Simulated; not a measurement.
# C2H8BSb: the cost of one run

Computed with an electronic-structure code through its Python package. Level of theory: PBE/def2-SVP.

## (1) The system

Bond lengths: C1–B2 1.536 Å, B2–C3 1.565 Å, C3–Sb4 2.144 Å, C1–H5 1.158 Å, C1–H6 1.156 Å, C1–H7 1.113 Å, B2–H8 1.141 Å, C3–H9 1.106 Å, C3–H10 1.159 Å, Sb4–H11 1.798 Å, Sb4–H12 1.815 Å. Angles (14 of 18 angles, heavy atoms first): C1–B2–C3 119.7°, B2–C3–Sb4 113.2°, C1–B2–H8 121.3°, C3–B2–H8 118.9°, B2–C1–H5 110.4°, B2–C1–H6 111.5°, B2–C1–H7 114.8°, B2–C3–H9 111.7°, B2–C3–H10 109.2°, Sb4–C3–H9 109.5°, Sb4–C3–H10 107.9°, C3–Sb4–H11 90.3°, C3–Sb4–H12 90.3°, H5–C1–H6 104.8°.

The script holds or builds the structure itself.

## (2) Script

Input file c2h8bsb_tae.py:

```python
"""Atomisation energy of C2H8BSb at the given geometry."""

from collections import Counter

import dft as az


def energy(molecule, charge=0, unpaired=0):
    calc = (
        molecule.calculation()
        .basis(gaussian="def2-SVP")
        .functional("pbe")
    )
    if charge:
        calc = calc.charge(charge)
    if unpaired:
        calc = calc.spin("collinear", total=unpaired)
    return calc.run(threads=1).report["free_energy_ev"]


def main() -> None:
    geometry_ang = [
        ("C", (-0.6684, 1.584, -0.2365)),
        ("B", (-0.3337, 0.2906, 0.521)),
        ("C", (1.0582, -0.393, 0.3121)),
        ("Sb", (0.9158, -2.3713, -0.5017)),
        ("H", (-1.6056, 1.4334, -0.8998)),
        ("H", (-0.9537, 2.4382, 0.4885)),
        ("H", (0.1488, 1.9694, -0.887)),
        ("H", (-1.0809, -0.1869, 1.2398)),
        ("H", (1.7246, 0.2207, -0.3223)),
        ("H", (1.6025, -0.4665, 1.3322)),
        ("H", (-0.3175, -1.8068, -1.6816)),
        ("H", (-0.4132, -2.7669, 0.6692)),
    ]
    geometry = az.Crystal.molecule()
    for symbol, xyz in geometry_ang:
        geometry = geometry.atom(symbol, xyz)

    # unpaired electrons of the ground-state atoms
    unpaired = {"C": 2, "B": 1, "Sb": 3, "H": 1}
    counts = Counter(site.symbol for site in geometry.cartesian_sites)
    atom_energy = {s: energy(az.Crystal.molecule().atom(s, (0, 0, 0)), 0, unpaired[s]) for s in counts}
    whole = energy(geometry, 0, 0)
    for s, e in atom_energy.items():
        print(f"{s:2s} x{counts[s]}  {e:14.5f} eV")
    print(f"C2H8BSb: {whole:.5f} eV")
    split = sum(counts[s] * e for s, e in atom_energy.items()) - whole
    print(f"atomisation energy (no zero-point term): {split:.3f} eV, {split / sum(counts.values()):.3f} eV an atom")


if __name__ == "__main__":
    main()
```

## (3) The calls as engine input

The package turns the script's settings into the engine's input (first run):

```yaml
crystal:
  periodic: [false, false, false]
  atoms:
    - { symbol: C, position_ang: [0.0, 0.0, 0.0] }
basis:
  gaussian:
    orbitals: def2-SVP
hamiltonian:
  xc: pbe
magnetization:
  spin_polarized: true
  initial_magnetization: 2.0
```

## (4) Launch

On the command line:

```sh
python c2h8bsb_tae.py
```

Q: Estimate wall time and peak memory on 1 thread of Arm Neoverse N1, shared host.

About 7 s, with a peak of 0.2 GiB.
